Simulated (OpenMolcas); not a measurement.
**A workflow on CuCl (cuprous chloride)**

Wanted: the energy (HF/ANO-S-VDZP), then the vertical excitations (CIS(26,42)/ANO-S-VDZP) of CuCl (cuprous chloride). 

Program for the calculation: OpenMolcas 26.06.

## Step 1: The system as given

CuCl has 2 atoms, charge 0, and is taken as a singlet. As SMILES, `[Cl][Cu]`. The coordinates come from a PBE0-D4/def2-TZVP relaxation.

Bond lengths: Cl1–Cu2 2.076 Å.

## Step 2: A single-point energy at HF/ANO-S-VDZP (run 1)

Contents of step1.inp:

```
>>> EXPORT MOLCAS_PRINT=2

&GATEWAY
  BASISSET
  Cl.ANO-S-VDZP....
  Cl1 0.898300 -0.345200 0.446400 angstrom
  End of Basis
  BASISSET
  Cu.ANO-S-VDZP....
  Cu2 -0.868800 0.285000 -0.442400 angstrom
  End of Basis

&SEWARD

&SCF
  PRORBITALS=1 1
```

Started as:

```
$ export MOLCAS_MEM=1860
$ pymolcas step1.inp > step1.log
```

Log:

```text
--- Start Module: gateway ---
[...]
--- Stop Module: gateway /rc=_RC_ALL_IS_WELL_ ---
--- Start Module: seward ---
[...]
      Basis functions           52
--- Stop Module: seward /rc=_RC_ALL_IS_WELL_ ---
[...]
--- Start Module: scf ---
[...]
       Convergence after  12 Iterations
[...]
::    Total SCF energy                              -2098.5319609837
[...]
      Total spin, S                                     0.0000000000
[...]
      Total electronic charge=   46.000000
      Total            charge=   -0.000000
[...]
      Dipole Moment (debye):
      Origin of the operator (angstrom)=   -0.2376    0.0599   -0.1249
                   X= -5.7897E+00               Y=  2.0648E+00               Z= -2.9121E+00           Total=  6.8018E+00
      Quadrupole Moment (debye*angstrom):
[...]
--- Stop Module: scf /rc=_RC_ALL_IS_WELL_ ---
[...]
```

Wall time 2.2 s (1 thread of Intel Xeon 6975P-C (Granite Rapids), shared host); peak memory 0.38 GiB.

## Step 3: The excited states at CIS(26,42)/ANO-S-VDZP (run 2)

Contents of step2.input:

```
&GATEWAY
  BasisSet
  Cl.ANO-S-VDZP....
  Cl1 0.898300 -0.345200 0.446400 angstrom
  End of Basis
  BasisSet
  Cu.ANO-S-VDZP....
  Cu2 -0.868800 0.285000 -0.442400 angstrom
  End of Basis

&SEWARD

&RASSCF
  FileOrb=$CurrDir/step1.ScfOrb
  Spin=1
  Nactel=26 1 1
  Inactive=10
  Ras1=13
  Ras2=0
  Ras3=29
  CIRoot=5 5 1
  OrbListing=NoCore
  CIOnly
```

Started as:

```
$ export MOLCAS_MEM=1860
$ pymolcas step2.input > step2.log
```

Log, cut to the lines that bear on the results:

```text
--- Start Module: gateway ---
[...]
--- Start Module: seward ---
[...]
      Basis functions           52
[...]
      Number of active orbitals                 42
[...]
      Spin quantum number                      0.0
[...]
      Active orbitals                           42
[...]
      Number of CSFs                           378
[...]
      Number of root(s) required                 5
[...]
      Natural orbitals and occupation numbers for root  1
      sym 1:   2.000000   2.000000   2.000000   2.000000   2.000000   2.000000   2.000000   2.000000   2.000000   2.000000
               2.000000   2.000000   2.000000  -0.000000  -0.000000  -0.000000  -0.000000  -0.000000  -0.000000  -0.000000
              -0.000000  -0.000000   0.000000   0.000000  -0.000000  -0.000000  -0.000000  -0.000000  -0.000000  -0.000000
              -0.000000  -0.000000  -0.000000  -0.000000  -0.000000   0.000000   0.000000  -0.000000  -0.000000   0.000000
[...]
      Natural orbitals and occupation numbers for root  2
      sym 1:   1.999999   1.999887   1.999995   1.999995   1.999926   1.999643   1.999643   1.987522   1.999753   1.999753
               1.016104   1.998889   1.998889   0.983896   0.012478   0.000000   0.000000  -0.000000   0.001111   0.001111
               0.000113   0.000074   0.000000  -0.000000  -0.000000   0.000000   0.000000   0.000247   0.000247   0.000357
               0.000357   0.000001  -0.000000   0.000000  -0.000000   0.000000   0.000000   0.000000  -0.000000   0.000005
[...]
      Natural orbitals and occupation numbers for root  3
      sym 1:   1.999999   1.999992   1.999951   1.999999   1.999994   1.025439   1.999997   1.999050   1.999998   1.999772
               1.999936   1.975903   1.999969   0.974561   0.024097   0.000228   0.000950   0.000000  -0.000000   0.000064
               0.000049  -0.000000   0.000000   0.000031   0.000008  -0.000000  -0.000000   0.000003  -0.000000   0.000001
              -0.000000  -0.000000  -0.000000   0.000006  -0.000000  -0.000000   0.000002   0.000000   0.000001  -0.000000
[...]
::    RASSCF root number  1 Total energy:  -2098.53196098
::    RASSCF root number  2 Total energy:  -2098.36047684
::    RASSCF root number  3 Total energy:  -2098.35496855
::    RASSCF root number  4 Total energy:  -2098.35496855
::    RASSCF root number  5 Total energy:  -2098.32970341
[...]
      Total electronic charge=   46.000000
      Total            charge=   -0.000000
[...]
```

Run time: 5.1 s. Hardware: 1 thread of Intel Xeon 6975P-C (Granite Rapids), shared host; peak memory 0.38 GiB.

The roots found:

```csv
excited state,energy (eV)
1,4.666
2,4.816
3,4.816
4,5.504
```

## Step 4: Summary of results

```
                                                                       quantity           value
                                             run 1, HF/ANO-S-VDZP: total energy  -2098.53196 Eh
                                            run 1, HF/ANO-S-VDZP: dipole moment          6.80 D
                                              run 1, HF/ANO-S-VDZP: HOMO energy       -10.60 eV
                                              run 1, HF/ANO-S-VDZP: LUMO energy        -0.03 eV
                                            run 1, HF/ANO-S-VDZP: HOMO–LUMO gap        10.57 eV
                run 2, CIS(26,42)/ANO-S-VDZP: ground-state or mean-field energy  -2098.53196 Eh
                       run 2, CIS(26,42)/ANO-S-VDZP: dipole moment (CI density)          6.80 D
run 2, CIS(26,42)/ANO-S-VDZP: lowest excitation energy within this active space         4.67 eV
```
